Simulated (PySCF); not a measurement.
**How the numerical set-up moves the result for GeP**

The method stays; parts of the set-up, such as the basis or the Hamiltonian, are changed.

The runs use PySCF 2.14.0; each script names its method and basis.

### Step 1. Starting geometry

GeP: 2 atoms, charge 0, spin multiplicity 2.

Bond lengths: Ge1–P2 2.002 Å.

### Step 2. The run that the others are compared with

File input.py:

```python
from pyscf import gto, scf

mol = gto.M(
    atom='Ge 0 0 0; P 0 0 2.002',
    basis='cc-pvdz-dk',
    charge=0,
    spin=1,
    verbose=4,
)
mf = scf.UHF(mol)
mf = mf.sfx2c1e()
mf.kernel()
mf.stability(internal=True, external=True)
mf.dip_moment()
print('orbital energies (hartree):', [e[max(0, n-3):n+3].round(4) for e, n in zip(mf.mo_energy, mol.nelec)])
```

Command:

```sh
$ OMP_NUM_THREADS=1 python input.py
```

Its log is not repeated here.

Base result: E(SCF) = -2438.500670 Eh, 14 cycles, ⟨S²⟩ = 0.780, μ = 1.86 D, internal unstable; real -> complex unstable; UHF/UKS -> GHF/GKS unstable.

The bond length is a typed value, not an optimised one. A lower solution of the same kind exists, so this energy is an upper bound.

### Step 3. Crenbl (core potential on, X2C off)

Run 1 changes basis set: cc-pvdz-dk → crenbl; core potential: off → on; spin-free X2C: on → off. The core potential changes with it, and so the count of electrons: totals don't compare.

input.py: that of step 2 with these lines changed.

```diff
@@ -4,3 +4,4 @@
     atom='Ge 0 0 0; P 0 0 2.002',
-    basis='cc-pvdz-dk',
+    basis='crenbl',
+    ecp={'Ge': 'crenbl', 'P': 'crenbl'},
     charge=0,
@@ -10,3 +11,2 @@
 mf = scf.UHF(mol)
-mf = mf.sfx2c1e()
 mf.kernel()
```

Command:

```sh
$ OMP_NUM_THREADS=1 python input.py
```

Log:

```text
PySCF version 2.14.0

[INPUT] verbose = 4
[INPUT] num. atoms = 2
[INPUT] num. electrons = 19
[INPUT] charge = 0
[INPUT] spin (= nelec alpha-beta = 2S) = 1
[INPUT] symmetry False subgroup None
[INPUT] Mole.unit = angstrom
[INPUT] Symbol           X                Y                Z      unit          X                Y                Z       unit  Magmom
[INPUT]  1 Ge     0.000000000000   0.000000000000   0.000000000000 AA    0.000000000000   0.000000000000   0.000000000000 Bohr   0.0
[INPUT]  2 P      0.000000000000   0.000000000000   2.002000000000 AA    0.000000000000   0.000000000000   3.783231701379 Bohr   0.0

nuclear repulsion = 18.5026996825175
number of shells = 18
number of NR pGTOs = 48
number of NR cGTOs = 48
basis = crenbl
ecp = {'Ge': 'crenbl', 'P': 'crenbl'}

******** <class 'pyscf.scf.uhf.UHF'> ********
method = UHF
initial guess = minao
damping factor = 0
level_shift factor = 0
DIIS = <class 'pyscf.scf.diis.CDIIS'>
diis_start_cycle = 1
diis_space = 8
diis_damp = 0
SCF conv_tol = 1e-09
SCF conv_tol_grad = None
SCF max_cycles = 50
direct_scf = True
direct_scf_tol = 1e-13
number electrons alpha = 10  beta = 9
Set gradient conv threshold to 3.16228e-05
init E= -89.0203192165825
[... the frontier-level lines of each cycle are left out ...]

cycle= 1 E= -99.9656584376931  delta_E= -10.9  |g|= 0.372  |ddm|= 2.31
cycle= 2 E= -99.9932616857305  delta_E= -0.0276  |g|= 0.152  |ddm|= 0.542
cycle= 3 E= -100.003378929604  delta_E= -0.0101  |g|= 0.101  |ddm|= 0.325
cycle= 4 E= -100.012060641386  delta_E= -0.00868  |g|= 0.00984  |ddm|= 0.141
cycle= 5 E= -100.012229661012  delta_E= -0.000169  |g|= 0.0041  |ddm|= 0.0459
cycle= 6 E= -100.012279612046  delta_E= -5e-05  |g|= 0.00299  |ddm|= 0.0156
cycle= 7 E= -100.012321590408  delta_E= -4.2e-05  |g|= 0.003  |ddm|= 0.00879
cycle= 8 E= -100.012316085073  delta_E= 5.51e-06  |g|= 0.00298  |ddm|= 0.00103
cycle= 9 E= -100.012199339956  delta_E= 0.000117  |g|= 0.0024  |ddm|= 0.0244
cycle= 10 E= -100.012103034427  delta_E= 9.63e-05  |g|= 0.000966  |ddm|= 0.0422
cycle= 11 E= -100.012095609247  delta_E= 7.43e-06  |g|= 0.000181  |ddm|= 0.0168
cycle= 12 E= -100.012095518101  delta_E= 9.11e-08  |g|= 4.35e-05  |ddm|= 0.00234
cycle= 13 E= -100.012095523489  delta_E= -5.39e-09  |g|= 1.83e-05  |ddm|= 0.000287
cycle= 14 E= -100.012095523699  delta_E= -2.1e-10  |g|= 5.46e-06  |ddm|= 7.39e-05
Extra cycle  E= -100.012095523715  delta_E= -1.55e-11  |g|= 4.75e-06  |ddm|= 1.5e-05
converged SCF energy = -100.012095523715  <S^2> = 0.7825584  2S+1 = 2.0322976
uhf_internal: lowest eigs of H = [-0.06296061 -0.01185546 -0.01185412]
<class 'pyscf.scf.uhf.UHF'> wavefunction has an internal instability
uhf_real2complex: lowest eigs of H = [0.00435269 0.00435591 0.05364549]
<class 'pyscf.scf.uhf.UHF'> wavefunction is stable in the real -> complex stability analysis
uhf_external: lowest eigs of H = [-0.03131308 -0.01725766 -0.01725058]
<class 'pyscf.scf.uhf.UHF'> wavefunction has an UHF/UKS -> GHF/GKS instability
Dipole moment(X, Y, Z, Debye): -0.00000, -0.00000, -2.28694
orbital energies (hartree): [array([-0.3941, -0.3307, -0.3307,  0.0271,  0.0271,  0.1574]), array([-0.4801, -0.3254, -0.3254, -0.0461,  0.0423,  0.0423])]
```

Wall time 1.3 s (1 thread of AMD EPYC 9R14, shared host).

This run: E(SCF) = -100.012096 Eh, 14 cycles, ⟨S²⟩ = 0.783, μ = 2.29 D, internal unstable; real -> complex stable; UHF/UKS -> GHF/GKS unstable.

### Step 4. Ano-rcc-vdzp

Run 2 changes basis set: cc-pvdz-dk → ano-rcc-vdzp.

input.py: that of step 2 with these lines changed.

```diff
@@ -4,3 +4,3 @@
     atom='Ge 0 0 0; P 0 0 2.002',
-    basis='cc-pvdz-dk',
+    basis='ano-rcc-vdzp',
     charge=0,
```

Command:

```sh
$ OMP_NUM_THREADS=1 python input.py
```

Log:

```text
[... 4 set-up lines left out, the same as in an earlier log ...]
[INPUT] num. electrons = 47
[... 8 set-up lines left out, the same as in an earlier log ...]
nuclear repulsion = 126.875654965834
number of shells = 6
number of NR pGTOs = 204
number of NR cGTOs = 45
basis = ano-rcc-vdzp
ecp = {}
[... 1 set-up line left out, the same as in an earlier log ...]
******** <class 'pyscf.x2c.sfx2c1e.sfX2C1eUHF'> ********
method = sfX2C1eUHF
[... 12 set-up lines left out, the same as in an earlier log ...]
number electrons alpha = 24  beta = 23
[... 1 set-up line left out, the same as in an earlier log ...]
******** <class 'pyscf.x2c.sfx2c1e.SpinFreeX2CHelper'> ********
approx = 1e
xuncontract = 1
[... 1 set-up line left out, the same as in an earlier log ...]
init E= -2438.69929711104
[... the frontier-level lines of each cycle are left out ...]

cycle= 1 E= -2438.55723194256  delta_E= 0.142  |g|= 0.22  |ddm|= 1.53
cycle= 2 E= -2438.56686144247  delta_E= -0.00963  |g|= 0.234  |ddm|= 0.716
cycle= 3 E= -2438.60048367417  delta_E= -0.0336  |g|= 0.0265  |ddm|= 0.297
cycle= 4 E= -2438.60155351504  delta_E= -0.00107  |g|= 0.00891  |ddm|= 0.0963
cycle= 5 E= -2438.60167154464  delta_E= -0.000118  |g|= 0.00307  |ddm|= 0.0278
cycle= 6 E= -2438.601693924  delta_E= -2.24e-05  |g|= 0.002  |ddm|= 0.0089
cycle= 7 E= -2438.60170885154  delta_E= -1.49e-05  |g|= 0.00188  |ddm|= 0.00634
cycle= 8 E= -2438.60172223627  delta_E= -1.34e-05  |g|= 0.00194  |ddm|= 0.00565
cycle= 9 E= -2438.60165485002  delta_E= 6.74e-05  |g|= 0.00143  |ddm|= 0.0329
cycle= 10 E= -2438.60159346063  delta_E= 6.14e-05  |g|= 0.000482  |ddm|= 0.0645
cycle= 11 E= -2438.60159229975  delta_E= 1.16e-06  |g|= 0.000207  |ddm|= 0.0101
cycle= 12 E= -2438.60159231406  delta_E= -1.43e-08  |g|= 0.000113  |ddm|= 0.00189
cycle= 13 E= -2438.60159236886  delta_E= -5.48e-08  |g|= 6.41e-05  |ddm|= 0.000816
cycle= 14 E= -2438.60159239408  delta_E= -2.52e-08  |g|= 2.86e-05  |ddm|= 0.000546
cycle= 15 E= -2438.60159239998  delta_E= -5.9e-09  |g|= 1.02e-05  |ddm|= 0.000322
cycle= 16 E= -2438.60159240037  delta_E= -3.88e-10  |g|= 2.54e-06  |ddm|= 8.21e-05
Extra cycle  E= -2438.60159240038  delta_E= -1.41e-11  |g|= 1.63e-06  |ddm|= 7.68e-06
converged SCF energy = -2438.60159240038  <S^2> = 0.77978595  2S+1 = 2.0295674
uhf_internal: lowest eigs of H = [-0.04897209 -0.04277319 -0.04275579]
<class 'pyscf.x2c.sfx2c1e.sfX2C1eUHF'> wavefunction has an internal instability
uhf_real2complex: lowest eigs of H = [-0.00388065 -0.00387872  0.06762776]
<class 'pyscf.x2c.sfx2c1e.sfX2C1eUHF'> wavefunction has an real -> complex instability
uhf_external: lowest eigs of H = [-0.02665105 -0.02664568 -0.02509532]
<class 'pyscf.x2c.sfx2c1e.sfX2C1eUHF'> wavefunction has an UHF/UKS -> GHF/GKS instability
Dipole moment(X, Y, Z, Debye): -0.00000,  0.00000, -1.79794
orbital energies (hartree): [array([-0.3991, -0.3331, -0.3331,  0.0359,  0.0359,  0.1761]), array([-0.4875, -0.3227, -0.3227, -0.0501,  0.0491,  0.0491])]
```

Run time: 3.5 s. Hardware: 1 thread of AMD EPYC 9R14, shared host; peak memory 0.14 GiB.

Outcome: E(SCF) = -2438.601592 Eh (-2.7462 eV), ⟨S²⟩ = 0.780, μ = 1.80 D, internal unstable; real -> complex unstable; UHF/UKS -> GHF/GKS unstable.

### Step 5. Cc-pvdz (X2C off)

Run 3 changes basis set: cc-pvdz-dk → cc-pvdz; spin-free X2C: on → off.

input.py: that of step 2 with these lines changed.

```diff
@@ -4,3 +4,3 @@
     atom='Ge 0 0 0; P 0 0 2.002',
-    basis='cc-pvdz-dk',
+    basis='cc-pvdz',
     charge=0,
@@ -10,3 +10,2 @@
 mf = scf.UHF(mol)
-mf = mf.sfx2c1e()
 mf.kernel()
```

Command:

```sh
$ OMP_NUM_THREADS=1 python input.py
```

Log:

```text
[... 14 set-up lines left out, the same as in an earlier log ...]
number of shells = 11
number of NR pGTOs = 118
[... 1 set-up line left out, the same as in an earlier log ...]
basis = cc-pvdz
[... 18 set-up lines left out, the same as in an earlier log ...]
init E= -2415.47652051554
[... the frontier-level lines of each cycle are left out ...]

cycle= 1 E= -2415.9641865843  delta_E= -0.488  |g|= 0.199  |ddm|=    1
cycle= 2 E= -2415.97678608723  delta_E= -0.0126  |g|= 0.191  |ddm|= 0.448
cycle= 3 E= -2416.00733544032  delta_E= -0.0305  |g|= 0.0268  |ddm|= 0.208
cycle= 4 E= -2416.00852490815  delta_E= -0.00119  |g|= 0.00681  |ddm|= 0.0581
cycle= 5 E= -2416.00859515368  delta_E= -7.02e-05  |g|= 0.002  |ddm|= 0.0135
cycle= 6 E= -2416.00860614211  delta_E= -1.1e-05  |g|= 0.00123  |ddm|= 0.00453
cycle= 7 E= -2416.00861477661  delta_E= -8.63e-06  |g|= 0.0012  |ddm|= 0.00362
cycle= 8 E= -2416.00861545578  delta_E= -6.79e-07  |g|= 0.0012  |ddm|= 0.000273
cycle= 9 E= -2416.00858568824  delta_E= 2.98e-05  |g|= 0.000953  |ddm|= 0.014
cycle= 10 E= -2416.00856772563  delta_E= 1.8e-05  |g|= 0.000575  |ddm|= 0.0157
cycle= 11 E= -2416.00856389151  delta_E= 3.83e-06  |g|= 0.000195  |ddm|= 0.0114
cycle= 12 E= -2416.00856379576  delta_E= 9.58e-08  |g|= 6.77e-05  |ddm|= 0.00317
cycle= 13 E= -2416.00856380209  delta_E= -6.33e-09  |g|= 2.52e-05  |ddm|= 0.000341
cycle= 14 E= -2416.00856380462  delta_E= -2.53e-09  |g|= 8.47e-06  |ddm|= 0.00013
cycle= 15 E= -2416.0085638048  delta_E= -1.78e-10  |g|= 1.89e-06  |ddm|= 3.61e-05
Extra cycle  E= -2416.00856380481  delta_E= -1e-11  |g|= 9.4e-07  |ddm|= 3.74e-06
converged SCF energy = -2416.00856380481  <S^2> = 0.78084153  2S+1 = 2.0306073
uhf_internal: lowest eigs of H = [-0.04744724 -0.04117887  0.02479508]
<class 'pyscf.scf.uhf.UHF'> wavefunction has an internal instability
uhf_real2complex: lowest eigs of H = [-0.00140992 -0.00140949  0.06224893]
<class 'pyscf.scf.uhf.UHF'> wavefunction has an real -> complex instability
uhf_external: lowest eigs of H = [-0.03067692 -0.03067287 -0.0231534 ]
<class 'pyscf.scf.uhf.UHF'> wavefunction has an UHF/UKS -> GHF/GKS instability
Dipole moment(X, Y, Z, Debye):  0.00000, -0.00000, -1.86885
orbital energies (hartree): [array([-0.395 , -0.3257, -0.3257,  0.0366,  0.0366,  0.1738]), array([-0.471 , -0.3227, -0.3227, -0.0438,  0.0509,  0.0509])]
```

Wall time 1.3 s (1 thread of AMD EPYC 9R14, shared host).

Outcome: E(SCF) = -2416.008564 Eh, 15 cycles, ⟨S²⟩ = 0.781, μ = 1.87 D, internal unstable; real -> complex unstable; UHF/UKS -> GHF/GKS unstable.

### Step 6. Density fitting weigend

Run 4 changes density fitting: none → weigend.

input.py: that of step 2 with these lines changed.

```diff
@@ -11,2 +11,3 @@
 mf = mf.sfx2c1e()
+mf = mf.density_fit(auxbasis='weigend')
 mf.kernel()
```

Command:

```sh
$ OMP_NUM_THREADS=1 python input.py
```

Log:

```text
[... 17 set-up lines left out, the same as in an earlier log ...]
basis = cc-pvdz-dk
[... 2 set-up lines left out, the same as in an earlier log ...]
******** <class 'pyscf.df.df_jk.DFsfX2C1eUHF'> ********
method = DFsfX2C1eUHF
[... 10 set-up lines left out, the same as in an earlier log ...]
direct_scf = False
[... 6 set-up lines left out, the same as in an earlier log ...]
******** <class 'pyscf.df.df.DF'> ********
auxbasis = weigend
init E= -2417.38794742456
[... the frontier-level lines of each cycle are left out ...]

cycle= 1 E= -2417.35811899416  delta_E= 0.0298  |g|= 0.434  |ddm|= 1.24
cycle= 2 E= -2417.38014682546  delta_E= -0.022  |g|= 0.343  |ddm|= 0.715
cycle= 3 E= -2417.45103985351  delta_E= -0.0709  |g|= 0.0529  |ddm|= 0.355
cycle= 4 E= -2417.4536207508  delta_E= -0.00258  |g|= 0.017  |ddm|= 0.0695
cycle= 5 E= -2417.45403269936  delta_E= -0.000412  |g|= 0.00283  |ddm|= 0.0349
cycle= 6 E= -2417.45404994501  delta_E= -1.72e-05  |g|= 0.00116  |ddm|= 0.00646
cycle= 7 E= -2417.45405696678  delta_E= -7.02e-06  |g|= 0.00104  |ddm|= 0.00328
cycle= 8 E= -2417.45406148206  delta_E= -4.52e-06  |g|= 0.00106  |ddm|= 0.00209
cycle= 9 E= -2417.45405547162  delta_E= 6.01e-06  |g|= 0.00101  |ddm|= 0.00284
cycle= 10 E= -2417.45403635392  delta_E= 1.91e-05  |g|= 0.000778  |ddm|= 0.0116
cycle= 11 E= -2417.45402577852  delta_E= 1.06e-05  |g|= 0.000348  |ddm|= 0.0152
cycle= 12 E= -2417.45402520602  delta_E= 5.73e-07  |g|= 0.000118  |ddm|= 0.00577
cycle= 13 E= -2417.45402520951  delta_E= -3.49e-09  |g|= 4.1e-05  |ddm|= 0.00122
cycle= 14 E= -2417.45402521209  delta_E= -2.58e-09  |g|= 1.19e-05  |ddm|= 0.0003
cycle= 15 E= -2417.45402521234  delta_E= -2.59e-10  |g|= 2.57e-06  |ddm|= 4.62e-05
Extra cycle  E= -2417.45402521235  delta_E= -7.28e-12  |g|= 1.87e-06  |ddm|= 5.4e-06
converged SCF energy = -2417.45402521235  <S^2> = 0.77781788  2S+1 = 2.0276271
uhf_internal: lowest eigs of H = [-0.04997033 -0.04120964 -0.04119421]
<class 'pyscf.df.df_jk.DFsfX2C1eUHF'> wavefunction has an internal instability
uhf_real2complex: lowest eigs of H = [-0.00199294 -0.00199215  0.06607081]
<class 'pyscf.df.df_jk.DFsfX2C1eUHF'> wavefunction has an real -> complex instability
uhf_external: lowest eigs of H = [-0.02669273 -0.02668728 -0.02483308]
<class 'pyscf.df.df_jk.DFsfX2C1eUHF'> wavefunction has an UHF/UKS -> GHF/GKS instability
Dipole moment(X, Y, Z, Debye): -0.00000,  0.00000, -1.42407
orbital energies (hartree): [array([-0.3974, -0.3303, -0.3303,  0.0351,  0.0351,  0.1776]), array([-0.4775, -0.3224, -0.3224, -0.0478,  0.049 ,  0.049 ])]
```

Run time: 1.1 s. Hardware: 1 thread of AMD EPYC 9R14, shared host.

Outcome: E(SCF) = -2417.454025 Eh, 15 cycles, ⟨S²⟩ = 0.778, μ = 1.42 D, internal unstable; real -> complex unstable; UHF/UKS -> GHF/GKS unstable.

The weigend set is made for the Coulomb term alone, and here it fits exchange too.

### Step 7. Side by side

| run | E(SCF) (hartree) | from base (eV) | cycles | gap, α spin (eV) | dipole (D) | functions | after the SCF |
| --- | --- | --- | --- | --- | --- | --- | --- |
| base | -2438.500670 | 0 | 14 | 9.86 | 1.86 | 45 | unstable: internal, real -> complex, UHF/UKS -> GHF/GKS |
| crenbl (core potential on, X2C off) | -100.012096 | not comparable | 14 | 9.74 | 2.29 | 48 | unstable: internal, UHF/UKS -> GHF/GKS |
| ano-rcc-vdzp | -2438.601592 | -2.7462 | 16 | 10.04 | 1.80 | 45 | unstable: internal, real -> complex, UHF/UKS -> GHF/GKS |
| cc-pvdz (X2C off) | -2416.008564 | not comparable | 15 | 9.86 | 1.87 | 45 | unstable: internal, real -> complex, UHF/UKS -> GHF/GKS |
| density fitting weigend | -2417.454025 | +572.7084 | 15 | 9.94 | 1.42 | 45 | unstable: internal, real -> complex, UHF/UKS -> GHF/GKS |

Wall time on 1 thread of AMD EPYC 9R14, shared host, start-up included: base 1.4 s; crenbl (core potential on, X2C off) 1.3 s; ano-rcc-vdzp 3.5 s; cc-pvdz (X2C off) 1.3 s; density fitting weigend 1.1 s.

What this shows: Of the runs whose energies can be compared, “density fitting weigend” moves the SCF energy most (+572.708 eV). ano-rcc-vdzp (45 functions) gives an energy 2.75 eV lower than cc-pvdz-dk (45).
